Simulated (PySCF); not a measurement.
# C₃H₅N₂PS: runs on many settings

Aim: see how C₃H₅N₂PS (`CSc1[nH]ncp1`) answers to the choice of functional, basis, grid and SCF options.

Programs: PySCF 2.14.0, with density-fitted response routines of our own. Each step states its level of theory. These are calculated values for one molecule in the gas phase, unless marked as measured. Atoms are numbered from 0 throughout.

**1. The starting structure**

12 atoms, charge 0, multiplicity 1; geometry from: GFN2-xTB.

Bonds of the start (Å): C0–S1 1.81, S1–C2 1.74, C2–N3 1.35, N3–N4 1.32, N4–C5 1.30, C5–P6 1.76, P6–C2 1.74, C0–H7 1.09, C0–H8 1.09, C0–H9 1.09, N3–H10 1.01, C5–H11 1.08.

**2. Nuclear shieldings: PBE0/pcSseg-1**

Job settings and geometry (Å):

```
{"job": {"kind": "nmr", "xc": "PBE0", "basis": "pcSseg-1"}, "charge": 0, "multiplicity": 1}
C     -2.357592    -0.500899     0.382025
S     -1.417304     1.030837     0.601814
C      0.198882     0.405376     0.399736
N      1.238027     1.262111     0.496419
N      2.446541     0.749999     0.338189
C      2.363339    -0.531245     0.113788
P      0.743808    -1.220237     0.078541
H     -3.406553    -0.244618     0.492083
H     -2.164190    -0.899603    -0.610420
H     -2.056428    -1.213536     1.145199
H      1.143078     2.251651     0.678067
H      3.269590    -1.090522    -0.035059
```

Level: GIAO PBE0/pcSseg-1 NMR shielding, non-relativistic, gas phase.

Run with:

```bash
OMP_NUM_THREADS=1 python probes_run.py task.json out
```

One launch serves the whole session: the jobs run in the order shown.

Output:

```text
coarse grid: 11736 points
cycle   1  E = -965.6896437804  dE =  1.246e+00  |g| = 3.439e-01  |ddm| = 3.529e+00
cycle   2  E = -965.6473200992  dE =  4.232e-02  |g| = 5.461e-01  |ddm| = 8.444e-01
cycle   3  E = -965.7188485286  dE = -7.153e-02  |g| = 9.379e-02  |ddm| = 5.566e-01
cycle   4  E = -965.7207413915  dE = -1.893e-03  |g| = 4.157e-02  |ddm| = 1.309e-01
cycle   5  E = -965.7211710085  dE = -4.296e-04  |g| = 9.019e-03  |ddm| = 4.588e-02
cycle   6  E = -965.7211877259  dE = -1.672e-05  |g| = 2.574e-03  |ddm| = 9.991e-03
cycle   7  E = -965.7211890199  dE = -1.294e-06  |g| = 7.814e-04  |ddm| = 2.208e-03
final grid: 106144 points
cycle   8  E = -965.7624149623  dE = -1.900e-05  |g| = 1.034e-02  |ddm| = 2.661e-02
cycle   9  E = -965.7623779616  dE =  3.700e-05  |g| = 1.576e-02  |ddm| = 2.417e-02
cycle  10  E = -965.7624402746  dE = -6.231e-05  |g| = 2.446e-03  |ddm| = 1.686e-02
cycle  11  E = -965.7624418000  dE = -1.525e-06  |g| = 2.922e-04  |ddm| = 2.479e-03
cycle  12  E = -965.7624418170  dE = -1.705e-08  |g| = 1.224e-04  |ddm| = 3.975e-04
cycle  13  E = -965.7624418208  dE = -3.713e-09  |g| = 4.431e-05  |ddm| = 1.588e-04
cycle  14  E = -965.7624418212  dE = -4.738e-10  |g| = 1.442e-05  |ddm| = 5.445e-05
converged SCF energy = -965.7624418212

GIAO shielding tensors (ppm)
atom      isotropic    diamagn.    paramagn.     s11        s22        s33       span
  0 C      162.941     251.137     -88.196    144.745    161.676    182.403     37.658
  1 S      474.527    1056.378    -581.851    251.896    458.884    712.803    460.907
  2 C        2.189     262.783    -260.594   -122.054     19.102    109.518    231.572
  3 N       37.733     326.164    -288.431    -63.496     69.619    107.076    170.571
  4 N     -104.585     322.364    -426.949   -390.991    -85.667    162.903    553.894
  5 C       21.550     261.670    -240.120    -99.453     31.953    132.150    231.603
  6 P      233.490     968.370    -734.880     93.586    144.687    462.198    368.612
  7 H       29.134      28.010       1.124     23.703     26.296     37.403     13.701
  8 H       28.932      30.160      -1.229     24.540     26.746     35.508     10.968
  9 H       28.936      29.669      -0.733     24.538     26.785     35.486     10.947
 10 H       21.773      33.123     -11.350     15.129     22.698     27.491     12.362
 11 H       23.039      29.939      -6.900     20.839     21.136     27.141      6.302
```

It took 10 s on 1 thread of AMD EPYC 9R45, shared host; peak memory 0.87 GiB.

Shifts follow as δ = σ(reference) − σ, with reference shieldings (ppm) from runs at the same level and on the same kind of geometry: ¹H TMS 31.72, ¹³C TMS 186.9, ¹⁵N NH3 267.7, ³¹P H3PO4 318.4, ³³S CS2 504. The references are single molecules in the gas phase, so shifts against H2O, NH3, PH3, H3PO4 or CFCl3 are not on the usual liquid scales and can be off by tens of ppm. Atoms listed in one row are averaged.

| atoms | environment | σ (ppm) | δ (ppm) | δ scaled to CDCl3 |
| --- | --- | --- | --- | --- |
| C2 | aromatic carbon bearing sulfur | 2.2 | 184.7 | 174.0 |
| C5 | aromatic CH next to a ring nitrogen | 21.5 | 165.4 | 159.5 |
| C0 | methyl carbon bonded to S | 162.9 | 24.0 | 17.1 |
| H10 | hydrogen on a pyrrole-type ring nitrogen | 21.77 | 9.94 | – |
| H11 | hydrogen on an aromatic CH next to a ring nitrogen | 23.04 | 8.68 | 8.29 |
| H7, H8, H9 | hydrogen on a methyl carbon bonded to S | 29.00 | 2.72 | 2.67 |
| S1 | sulfide sulfur | 475 | 29 | – |
| N4 | pyridine-type nitrogen of an azole | -104.6 | 372.3 | – |
| N3 | pyrrole-type ring nitrogen | 37.7 | 230.0 | – |
| P6 | phosphorus bonded to 2 C, in a 5-membered ring | 233.5 | 84.9 | – |

The scaled column applies a straight-line fit of computed shieldings to shifts measured in CDCl3, with any fitted terms for Cl, Br or S neighbours (root-mean-square error 0.16 ppm for H, 1.9 ppm for C).

Charges from the same density, by scheme (e):

```
atoms  Mulliken    IAO  Hirshfeld  ESP fit
   C0     -0.39  -0.50      -0.11    -0.31
   S1      0.08   0.19       0.03    -0.15
   C2     -0.21  -0.27      -0.04     0.03
   N3     -0.21  -0.10      -0.02     0.09
   N4     -0.19  -0.21      -0.14    -0.52
   C5     -0.20  -0.27      -0.08     0.19
   P6      0.30   0.18       0.00    -0.21
```

Mayer bond orders: C0–S1 1.00, S1–C2 1.02, C2–N3 1.17, N3–N4 1.18, N4–C5 1.59, C5–P6 1.21, P6–C2 1.28.

Ring of atoms C2, N3, N4, C5, P6: NICS(0) -12.3, NICS(1) -11.9, NICS(1)zz -28.3 ppm (means of both faces).

**3. TDDFT and polarisability: PBE0/def2-SVPD**

Settings changed since step 2:

```diff
@@ -1,2 +1,2 @@
-{"job": {"kind": "nmr", "xc": "PBE0", "basis": "pcSseg-1"}, "charge": 0, "multiplicity": 1}
+{"job": {"kind": "uv", "xc": "PBE0", "basis": "def2-SVPD", "nstates": 6, "ntriplets": 2}, "charge": 0, "multiplicity": 1}
 C     -2.357592    -0.500899     0.382025
```

Level: TDDFT PBE0/def2-SVPD, vertical, gas phase, core orbitals frozen in the response.

Output:

```text
coarse grid: 11736 points
cycle   1  E = -965.3176122387  dE =  1.188e+00  |g| = 3.313e-01  |ddm| = 5.785e+00
cycle   2  E = -965.2722051621  dE =  4.541e-02  |g| = 5.472e-01  |ddm| = 1.425e+00
cycle   3  E = -965.3466303268  dE = -7.443e-02  |g| = 8.726e-02  |ddm| = 7.782e-01
cycle   4  E = -965.3482919859  dE = -1.662e-03  |g| = 4.301e-02  |ddm| = 1.874e-01
cycle   5  E = -965.3487682538  dE = -4.763e-04  |g| = 8.955e-03  |ddm| = 7.066e-02
cycle   6  E = -965.3487854009  dE = -1.715e-05  |g| = 2.482e-03  |ddm| = 1.444e-02
cycle   7  E = -965.3487866678  dE = -1.267e-06  |g| = 9.347e-04  |ddm| = 4.298e-03
final grid: 106144 points
cycle   8  E = -965.4469982927  dE = -1.645e-05  |g| = 1.078e-02  |ddm| = 9.091e-02
cycle   9  E = -965.4469467885  dE =  5.150e-05  |g| = 1.744e-02  |ddm| = 4.526e-02
cycle  10  E = -965.4470274574  dE = -8.067e-05  |g| = 2.687e-03  |ddm| = 3.081e-02
cycle  11  E = -965.4470293024  dE = -1.845e-06  |g| = 2.909e-04  |ddm| = 4.519e-03
cycle  12  E = -965.4470293213  dE = -1.885e-08  |g| = 1.222e-04  |ddm| = 7.943e-04
cycle  13  E = -965.4470293249  dE = -3.630e-09  |g| = 4.913e-05  |ddm| = 2.234e-04
cycle  14  E = -965.4470293255  dE = -5.807e-10  |g| = 1.935e-05  |ddm| = 1.032e-04
converged SCF energy = -965.4470293255

Static polarisability (au): isotropic 93.732, principal 61.462 97.561 122.173

Singlet excitations
state   eV       nm        f      main configurations
  1   4.8795    254.1   0.00021   H->L+1 0.95
  2   5.0064    247.7   0.20773   H->L 0.95
  3   5.4673    226.8   0.01176   H->L+2 0.76, H-1->L 0.21
  4   5.7033    217.4   0.00561   H-2->L 0.94
  5   5.7467    215.7   0.00289   H->L+3 0.58, H->L+4 0.33
  6   5.8678    211.3   0.00025   H->L+4 0.55, H->L+3 0.39

Triplet excitations (Tamm-Dancoff, eV): 3.5583 4.5455
```

Run time: 13 s. Hardware: 1 thread of AMD EPYC 9R45, shared host; peak memory 0.75 GiB.

The orbitals next to the gap, with their largest atomic shares:

```csv
orbital,eV,atoms
HOMO−3,-8.97,"S1 25 %, C2 23 %, N4 19 %"
HOMO−2,-7.76,"P6 39 %, N4 35 %, C5 10 %"
HOMO−1,-7.55,"N3 25 %, C5 24 %, P6 20 %"
HOMO,-6.34,"S1 34 %, P6 23 %, C2 18 %"
LUMO,-0.62,"P6 30 %, C2 29 %, N3 15 %"
LUMO+1,-0.12,"S1 55 %, C0 12 %, H10 9 %"
LUMO+2,0.16,"N4 30 %, C5 30 %, P6 19 %"
```

With each of the 6 states as a Gaussian band of 0.4 eV half-width at 1/e, the curve within the window shown has maxima at 247 nm (ε 8,600) L/(mol cm). Beyond the last state computed it falls off for lack of states. The curve at chosen wavelengths:

nm, ε (L/mol/cm) and a bar:
```
      201        127 
      205        251 
      208        381 #
      212        613 ##
      215        848 ###
      219       1299 ####
      222       1793 ######
      226       2728 #########
      229       3647 #############
      233       5084 ##################
      236       6200 ######################
      240       7505 ##########################
      243       8191 #############################
      247       8562 ##############################
      250       8406 #############################
      254       7691 ###########################
      257       6878 ########################
      261       5605 ###################
      264       4626 ################
      268       3416 ############
      271       2633 #########
      275       1788 ######
      278       1301 ####
      282        824 ##
      285        571 ##
      289        341 #
```

Ground-state properties from the same run:

| property | computed |
| --- | --- |
| dipole moment (D) | 2.10 |
| polarisability (Å³) | 13.89 |
| HOMO–LUMO gap (eV) | 5.72 |
| −ε(HOMO) (eV) | 6.34 |

(Continued in part 2 of 2.)
